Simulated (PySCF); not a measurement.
# CoH4S4 (-2): ligand-field states

Wanted: ligand-field states for CoH4S4 (-2).

Computed with PySCF 2.14.0 and routines of our own; the level stands in each step. Atoms count from 0.

## 1. The starting structure

9 atoms, charge -2, states of the metal's open shell are computed; geometry from: model geometry, bond lengths from ionic radii.

## 2. Ligand-field states: state-averaged CASSCF in water

Job settings and geometry (Å):

```
{"job": {"kind": "lf", "basis": {"metal": "x2c-TZVPall", "ligand": "x2c-SVPall"}, "nevpt": true, "solvent": "water"}, "charge": -2, "metal": "Co", "open_shell": "d7"}
Co     0.000000     0.000000     0.000000
S      1.365433     1.365433     1.365434
H      0.576390     2.443152     1.509771
S     -1.365433    -1.365433     1.365434
H     -0.576390    -2.443152     1.509771
S     -1.365433     1.365433    -1.365434
H     -2.443152     0.576390    -1.509771
S      1.365433    -1.365433    -1.365434
H      2.443152    -0.576390    -1.509771
```

Level: state-averaged CASSCF of the metal d shell, SC-NEVPT2 on the averaged canonical orbitals, state-interaction spin-orbit coupling.

Run with:

```
$ OMP_NUM_THREADS=1 python lf_run.py task.json out
```

This one command runs all jobs of the session in turn.

Log:

```text
basis functions 140, electrons 97, active (7e, 5o)
stage 1: DIIS on the effective Fock matrix, level shift 0.30
cycle   1  E = -2976.9144948855  dE = -2.977e+03  max|g| = 4.440e+00
cycle   2  E = -2982.3153111784  dE = -5.401e+00  max|g| = 2.664e+00
cycle   3  E = -2974.8365849242  dE =  7.479e+00  max|g| = 4.774e+00
cycle   4  E = -2986.4944940970  dE = -1.166e+01  max|g| = 1.262e+00
cycle   5  E = -2988.0103530744  dE = -1.516e+00  max|g| = 1.654e-01
cycle   6  E = -2988.1004743646  dE = -9.012e-02  max|g| = 9.201e-02
cycle   7  E = -2988.1117246950  dE = -1.125e-02  max|g| = 6.329e-02
cycle   8  E = -2988.1220050047  dE = -1.028e-02  max|g| = 2.659e-02
cycle   9  E = -2988.1234321355  dE = -1.427e-03  max|g| = 2.023e-02
cycle  10  E = -2988.1245646508  dE = -1.133e-03  max|g| = 1.460e-02
cycle  11  E = -2988.1252302468  dE = -6.656e-04  max|g| = 1.244e-02
...
cycle  34  E = -2988.1911308821  dE = -3.066e-02  max|g| = 7.153e-02
cycle  35  E = -2988.2851192574  dE = -9.399e-02  max|g| = 7.735e-02
cycle  36  E = -2988.3586385237  dE = -7.352e-02  max|g| = 8.385e-02
cycle  38  E = -2988.3643814214  dE = -5.743e-03  max|g| = 6.013e-02
cycle  39  E = -2988.3659893478  dE = -1.608e-03  max|g| = 1.590e-02
cycle  40  E = -2988.3663134845  dE = -3.241e-04  max|g| = 1.768e-03
cycle  41  E = -2988.3663230415  dE = -9.557e-06  max|g| = 6.532e-04
cycle  42  E = -2988.3663247849  dE = -1.743e-06  max|g| = 2.188e-04
cycle  43  E = -2988.3663248780  dE = -9.304e-08  max|g| = 3.736e-05
cycle  44  E = -2988.3663248901  dE = -1.213e-08  max|g| = 1.295e-05
cycle  45  E = -2988.3663248908  dE = -6.949e-10  max|g| = 5.896e-06
converged average energy = -2988.3663248908

 mult deg   label        CASSCF/cm-1   NEVPT2/cm-1
   4   1   4B                  0.0           0.0
   4   2   4E               1817.9        2798.1
   4   1   4B               3953.2        6126.4
   4   1   4A               4068.8        6252.9
   4   2   4E               4814.6        7427.0
   2   1   2B              19322.9       18299.4
   2   2   2E              19266.4       18300.0
   2   1   2A              19366.5       18551.3
   4   1   4A              20132.1       18569.7
   2   1   2A              19671.3       18852.8
   2   1   2A              19568.8       18942.0
   4   2   4E              20773.7       19490.7
   2   2   2E              20748.3       20705.8
   2   1   2B              21215.7       21621.9
   2   2   2E              24793.7       22853.2
   2   2   2E              25554.1       24254.8
   2   1   2B              25461.2       24451.7
   2   1   2A              25434.2       24644.1
   2   1   2A              26283.8       25504.2
   2   1   2A              26906.7       26262.8
   2   1   2B              26971.4       26649.7
   2   2   2E              27533.6       27217.8
   2   1   2B              28555.3       27270.2
   2   1   2A              27857.5       27456.7
   2   2   2E              27666.5       27717.3
   2   1   2B              29841.7       30064.4
   2   2   2E              30196.1       30354.2
   2   1   2A              31179.2       32356.9
   2   1   2B              43067.6       38825.1
   2   2   2E              43752.8       39692.8
   2   1   2B              43944.6       39917.0
   2   1   2A              44174.7       40541.6
   2   2   2E              44532.2       41085.5
   2   1   2A              66649.0       58579.8
   2   1   2B              67147.1       59047.7
   2   2   2E              67712.2       60193.0
   2   1   2B              68485.4       61450.0

spin-orbit levels / cm-1
      0.00  x2  4B 0.96 4E 0.04
     33.09  x2  4B 0.97
   2591.40  x2  4E 0.98
   2862.69  x2  4E 0.97
   3015.23  x2  4E 0.97
   3195.40  x2  4E 0.96 4B 0.03
   6011.80  x2  4B 0.80 4E 0.13 4A 0.06
   6062.64  x2  4B 0.45 4A 0.36 4E 0.18
   6301.72  x2  4B 0.47 4A 0.46 4E 0.06
   6374.03  x2  4A 0.87 4B 0.09
   7439.64  x2  4E 0.93 4A 0.03
   7766.98  x2  4E 0.81 4A 0.13 4B 0.06
   7787.68  x2  4E 0.94 4A 0.04
   8002.30  x2  4E 0.88 4B 0.10
  18040.92  x2  2B 0.50 2E 0.48
  18093.32  x2  2E 0.66 2A 0.23 2A 0.07
  18569.13  x2  4A 0.57 2A 0.14 2A 0.13
  18580.39  x2  4A 0.90 2B 0.04
  18651.93  x2  4A 0.36 2A 0.25 2A 0.23
  18840.45  x2  2E 0.46 2B 0.44 4A 0.06
  19052.57  x2  2A 0.40 2E 0.27 2A 0.25
  19330.85  x2  2A 0.61 2A 0.24 4E 0.08
  19377.01  x2  4E 0.99
  19502.96  x2  4E 0.93
  19670.57  x2  4E 0.86 2A 0.06
  19892.38  x2  4E 0.91 4A 0.04
  20647.06  x2  2E 0.97
  20922.72  x2  2E 0.90 2B 0.09
  21811.62  x2  2B 0.90 2E 0.09
  22878.48  x2  2E 0.93
```

Wall time 7.8 s (1 thread of AMD EPYC 9R45, shared host); peak memory 0.37 GiB.

Key values:

```
             quantity     value
spin-orbit constant ζ  502 cm⁻¹
```

Powder susceptibility:

```
T (K)  χT (cm³ K/mol)  μ(eff)
    2           1.680    3.67
    5           1.819    3.81
   10           2.041    4.04
   20           2.337    4.32
   30           2.468    4.44
   50           2.559    4.52
   75           2.595    4.56
  100           2.615    4.57
  150           2.643    4.60
  200           2.668    4.62
  250           2.693    4.64
  300           2.719    4.66
```

Orbitals, density, ELF and potential are computed afterwards from the orbital file.

The spin density lies nearest to Co0 95 %.

## 3. Ligand-field states: state-averaged CASSCF (angle to the S4 axis at 45°) in water

Job settings and geometry (Å):

```
{"job": {"kind": "lf", "basis": {"metal": "x2c-TZVPall", "ligand": "x2c-SVPall"}, "nevpt": true, "solvent": "water", "reuse": true}, "charge": -2, "metal": "Co", "open_shell": "d7"}
Co     0.000000     0.000000     0.000000
S      1.182500     1.182500     1.672308
H      0.374119     2.240881     1.849084
S     -1.182500    -1.182500     1.672308
H     -0.374119    -2.240881     1.849084
S     -1.182500     1.182500    -1.672308
H     -2.240881     0.374119    -1.849084
S      1.182500    -1.182500    -1.672308
H      2.240881    -0.374119    -1.849084
```

With the program's defaults for keys left out, this is: state-averaged CASSCF of the metal d shell, SC-NEVPT2 on the averaged canonical orbitals, state-interaction spin-orbit coupling.

Log:

```text
basis functions 140, electrons 97, active (7e, 5o)
start from the orbitals of the previous structure
stage 1: DIIS on the effective Fock matrix, level shift 0.30
cycle   1  E = -2986.0910149203  dE = -2.986e+03  max|g| = 2.501e+00
cycle   2  E = -2987.9091020283  dE = -1.818e+00  max|g| = 5.782e-01
cycle   3  E = -2988.2146142080  dE = -3.055e-01  max|g| = 3.449e-01
cycle   4  E = -2988.2454721195  dE = -3.086e-02  max|g| = 1.428e-01
cycle   5  E = -2988.2448594510  dE =  6.127e-04  max|g| = 1.559e-01
cycle   6  E = -2988.2407411394  dE =  4.118e-03  max|g| = 1.562e-01
cycle   7  E = -2988.2685017728  dE = -2.776e-02  max|g| = 1.383e-01
cycle   8  E = -2988.3021653887  dE = -3.366e-02  max|g| = 8.839e-02
cycle   9  E = -2988.3288945166  dE = -2.673e-02  max|g| = 4.076e-02
cycle  10  E = -2988.3301053205  dE = -1.211e-03  max|g| = 3.773e-02
cycle  11  E = -2988.3044259892  dE =  2.568e-02  max|g| = 1.162e-01
cycle  12  E = -2988.0399452186  dE =  2.645e-01  max|g| = 3.354e-01
cycle  13  E = -2987.6944334264  dE =  3.455e-01  max|g| = 5.510e-01
cycle  14  E = -2987.2830357974  dE =  4.114e-01  max|g| = 7.664e-01
cycle  15  E = -2986.9271250138  dE =  3.559e-01  max|g| = 9.496e-01
stage 2: quasi-Newton rotations from the point of smallest gradient
cycle  17  E = -2988.3363840319  dE = -6.279e-03  max|g| = 2.074e-02
cycle  18  E = -2988.3365792973  dE = -1.953e-04  max|g| = 1.523e-02
cycle  19  E = -2988.3366749499  dE = -9.565e-05  max|g| = 8.307e-04
cycle  20  E = -2988.3366776368  dE = -2.687e-06  max|g| = 3.714e-04
cycle  21  E = -2988.3366779511  dE = -3.143e-07  max|g| = 1.056e-04
cycle  22  E = -2988.3366779804  dE = -2.934e-08  max|g| = 2.778e-05
cycle  23  E = -2988.3366779833  dE = -2.889e-09  max|g| = 1.076e-05
cycle  24  E = -2988.3366779836  dE = -3.506e-10  max|g| = 3.769e-06
converged average energy = -2988.3366779836

 mult deg   label        CASSCF/cm-1   NEVPT2/cm-1
   4   1   4B                  0.0           0.0
   4   2   4E               2229.8        3637.2
   4   1   4B               2430.0        3791.5
   4   2   4E               4162.0        6633.7
   4   1   4A               4450.6        6720.5
   4   1   4A              19057.1       17403.3
   2   1   2A              18886.1       17928.2
   2   2   2E              19150.5       18235.9
   2   1   2B              19464.1       18565.0
   2   1   2A              19442.8       18571.3
   2   1   2A              19729.1       19547.3
   4   2   4E              21090.9       19994.1
   2   1   2B              20713.9       20984.7
   2   2   2E              20901.6       21253.9
   2   2   2E              24052.7       22326.0
   2   1   2A              24198.2       22905.6
   2   1   2B              24498.0       22916.3
   2   1   2B              25322.4       24189.4
   2   2   2E              26277.2       24718.0
   2   1   2A              26910.4       25061.6
   2   1   2A              27189.8       26761.0
   2   2   2E              27440.8       26971.7
   2   2   2E              26815.4       27161.8
   2   1   2B              28259.7       27358.9
   2   1   2A              28379.6       29434.7
   2   1   2B              29221.9       29549.2
   2   2   2E              29856.0       29707.2
   2   1   2A              30865.0       31878.2
   2   1   2B              42859.7       38640.4
   2   1   2B              43287.1       38907.0
   2   2   2E              43588.1       39777.4
   2   1   2A              44038.2       40736.3
   2   2   2E              44535.4       41073.1
   2   1   2A              65124.0       56525.0
   2   2   2E              66886.1       59132.7
   2   1   2B              68379.6       60982.9
   2   1   2B              69502.6       63127.4

spin-orbit levels / cm-1
      0.00  x2  4B 0.97
      3.55  x2  4B 0.97
   3269.69  x2  4E 0.97
   3623.24  x2  4E 0.97
   3740.08  x2  4B 0.77 4E 0.17 4E 0.05
   3902.21  x2  4E 0.82 4B 0.16
   3902.30  x2  4B 0.95
   4090.21  x2  4E 0.94
   6159.49  x2  4E 0.55 4A 0.43
   6488.06  x2  4E 0.49 4A 0.48
   6734.87  x2  4E 0.97
   6986.49  x2  4E 0.93
   7235.30  x2  4E 0.51 4A 0.48
   7430.47  x2  4A 0.55 4E 0.43
  17423.43  x2  4A 0.98
  17454.45  x2  4A 0.97
  17737.10  x2  2A 0.62 2E 0.35
  18181.78  x2  2E 0.65 2B 0.31
  18376.82  x2  2A 0.43 2E 0.30 2A 0.17
  18703.99  x2  2A 0.45 2E 0.32 2A 0.19
  18864.84  x2  2B 0.66 2E 0.32
  19823.46  x2  2A 0.85 2A 0.09 4E 0.03
  19848.75  x2  4E 0.99
  19954.89  x2  4E 0.97
  20080.33  x2  4E 0.92
  20312.38  x2  4E 0.96
  20973.58  x2  2B 0.85 2E 0.11
  21082.28  x2  2E 0.98
  21685.99  x2  2E 0.87 2B 0.12
  22339.12  x2  2E 0.87 2B 0.08
```

Wall time 4.7 s (1 thread of AMD EPYC 9R45, shared host); peak memory 0.39 GiB.

Key values:

```
             quantity     value
spin-orbit constant ζ  502 cm⁻¹
```

Powder susceptibility:

```
T (K)  χT (cm³ K/mol)  μ(eff)
    2           2.186    4.18
   20           2.512    4.48
  100           2.555    4.52
  300           2.653    4.61
```

## 4. Ligand-field states: state-averaged CASSCF (angle to the S4 axis at 50°) in water

Job settings and geometry (Å):

```
{"job": {"kind": "lf", "basis": {"metal": "x2c-TZVPall", "ligand": "x2c-SVPall"}, "nevpt": true, "solvent": "water", "reuse": true}, "charge": -2, "metal": "Co", "open_shell": "d7"}
Co     0.000000     0.000000     0.000000
S      1.281062     1.281062     1.520193
H      0.483100     2.349862     1.680890
S     -1.281062    -1.281062     1.520193
H     -0.483100    -2.349862     1.680890
S     -1.281062     1.281062    -1.520193
H     -2.349862     0.483100    -1.680890
S      1.281062    -1.281062    -1.520193
H      2.349862    -0.483100    -1.680890
```

Method: state-averaged CASSCF of the metal d shell, SC-NEVPT2 on the averaged canonical orbitals, state-interaction spin-orbit coupling.

Log:

```text
basis functions 140, electrons 97, active (7e, 5o)
start from the orbitals of the previous structure
stage 1: DIIS on the effective Fock matrix, level shift 0.30
cycle   1  E = -2987.5131880247  dE = -2.988e+03  max|g| = 1.407e+00
cycle   2  E = -2988.1868150174  dE = -6.736e-01  max|g| = 3.342e-01
cycle   3  E = -2988.2962203653  dE = -1.094e-01  max|g| = 1.423e-01
cycle   4  E = -2988.2879058392  dE =  8.315e-03  max|g| = 1.640e-01
cycle   5  E = -2988.2309459469  dE =  5.696e-02  max|g| = 2.411e-01
cycle   6  E = -2988.2402571118  dE = -9.311e-03  max|g| = 2.265e-01
cycle   7  E = -2988.2619460532  dE = -2.169e-02  max|g| = 2.051e-01
cycle   8  E = -2988.2661599484  dE = -4.214e-03  max|g| = 2.223e-01
cycle   9  E = -2988.2546414591  dE =  1.152e-02  max|g| = 2.272e-01
cycle  10  E = -2988.2155750582  dE =  3.907e-02  max|g| = 2.538e-01
cycle  11  E = -2988.0837531802  dE =  1.318e-01  max|g| = 3.169e-01
cycle  12  E = -2987.6416861912  dE =  4.421e-01  max|g| = 5.785e-01
cycle  13  E = -2986.7039133376  dE =  9.378e-01  max|g| = 1.061e+00
cycle  14  E = -2986.5290724144  dE =  1.748e-01  max|g| = 1.191e+00
cycle  15  E = -2986.4466944692  dE =  8.238e-02  max|g| = 1.098e+00
stage 2: quasi-Newton rotations from the point of smallest gradient
cycle  17  E = -2988.3547969107  dE = -5.858e-02  max|g| = 4.134e-02
cycle  18  E = -2988.3572574069  dE = -2.460e-03  max|g| = 2.715e-02
cycle  19  E = -2988.3575807836  dE = -3.234e-04  max|g| = 1.065e-02
cycle  20  E = -2988.3576725575  dE = -9.177e-05  max|g| = 1.213e-03
cycle  21  E = -2988.3576774151  dE = -4.858e-06  max|g| = 5.115e-04
cycle  22  E = -2988.3576779079  dE = -4.929e-07  max|g| = 1.139e-04
cycle  23  E = -2988.3576779505  dE = -4.257e-08  max|g| = 4.524e-05
cycle  24  E = -2988.3576779560  dE = -5.531e-09  max|g| = 1.422e-05
cycle  25  E = -2988.3576779566  dE = -6.089e-10  max|g| = 4.406e-06
converged average energy = -2988.3576779566

 mult deg   label        CASSCF/cm-1   NEVPT2/cm-1
   4   1   4B                  0.0           0.0
   4   2   4E               2008.7        3158.4
   4   1   4B               3164.4        4921.3
   4   1   4A               4264.2        6485.1
   4   2   4E               4448.1        6962.0
   4   1   4A              19489.5       17792.2
   2   1   2A              19132.3       18192.2
   2   1   2B              19409.3       18448.8
   2   2   2E              19324.0       18551.6
   2   1   2A              19574.1       18729.0
   2   1   2A              19791.2       19625.0
   4   2   4E              20923.8       19689.3
   2   2   2E              20789.2       20885.2
   2   1   2B              20980.2       21346.7
   2   2   2E              24493.3       22668.5
   2   1   2B              24957.0       23655.2
   2   1   2A              24884.0       23918.2
   2   2   2E              25900.4       24342.5
   2   1   2B              26105.6       25371.3
   2   1   2A              26904.1       25577.3
   2   1   2A              26567.7       25728.5
   2   2   2E              27414.1       26586.3
   2   1   2B              28343.4       27141.5
   2   2   2E              27119.1       27618.1
   2   1   2A              27995.5       28242.0
   2   1   2B              29491.1       29693.5
   2   2   2E              30005.9       29968.5
   2   1   2A              30988.4       32024.3
   2   1   2B              42977.7       38757.3
   2   1   2B              43583.5       39341.0
   2   2   2E              43679.7       39720.6
   2   1   2A              44039.9       40488.6
   2   2   2E              44474.8       40945.8
   2   1   2A              65813.4       57435.4
   2   2   2E              67255.7       59565.3
   2   1   2B              67725.5       59882.6
   2   1   2B              69008.0       62265.2

spin-orbit levels / cm-1
      0.00  x2  4B 0.97 4E 0.03
     16.99  x2  4B 0.97
   2877.14  x2  4E 0.98
   3184.83  x2  4E 0.97
   3379.01  x2  4E 0.97
   3570.93  x2  4E 0.96
   4880.06  x2  4B 0.92 4E 0.06
   4997.73  x2  4B 0.94 4E 0.05
   6218.17  x2  4A 0.62 4E 0.35
   6482.10  x2  4A 0.81 4E 0.16
   7020.74  x2  4E 0.95
   7335.24  x2  4E 0.89 4A 0.10
   7463.27  x2  4E 0.86 4A 0.08 4B 0.06
   7467.86  x2  4E 0.63 4A 0.34
  17817.72  x2  4A 0.97
  17842.89  x2  4A 0.96
  18067.30  x2  2A 0.67 2E 0.29
  18250.97  x2  2B 0.59 2E 0.39
  18552.05  x2  2A 0.53 2E 0.24 2A 0.11
  18978.91  x2  2E 0.40 2A 0.35 2A 0.20
  18999.86  x2  2E 0.58 2B 0.39
  19559.03  x2  4E 0.99
  19671.85  x2  4E 0.96
  19797.20  x2  4E 0.79 2A 0.14 2E 0.03
  19906.12  x2  2A 0.62 4E 0.29 2A 0.07
  20056.99  x2  4E 0.83 2A 0.11 2A 0.03
  20759.99  x2  2E 0.97
  21052.43  x2  2E 0.70 2B 0.28
  21598.73  x2  2B 0.70 2E 0.29
  22738.19  x2  2E 0.90 2B 0.06
```

Run time: 4.7 s. Hardware: 1 thread of AMD EPYC 9R45, shared host; peak memory 0.39 GiB.

In short:

```
             quantity     value
spin-orbit constant ζ  502 cm⁻¹
```

Powder susceptibility:

```
T (K)  χT (cm³ K/mol)  μ(eff)
    2           1.714    3.70
   20           2.455    4.43
  100           2.576    4.54
  300           2.676    4.63
```

(Part 1 of 3 ends here.)
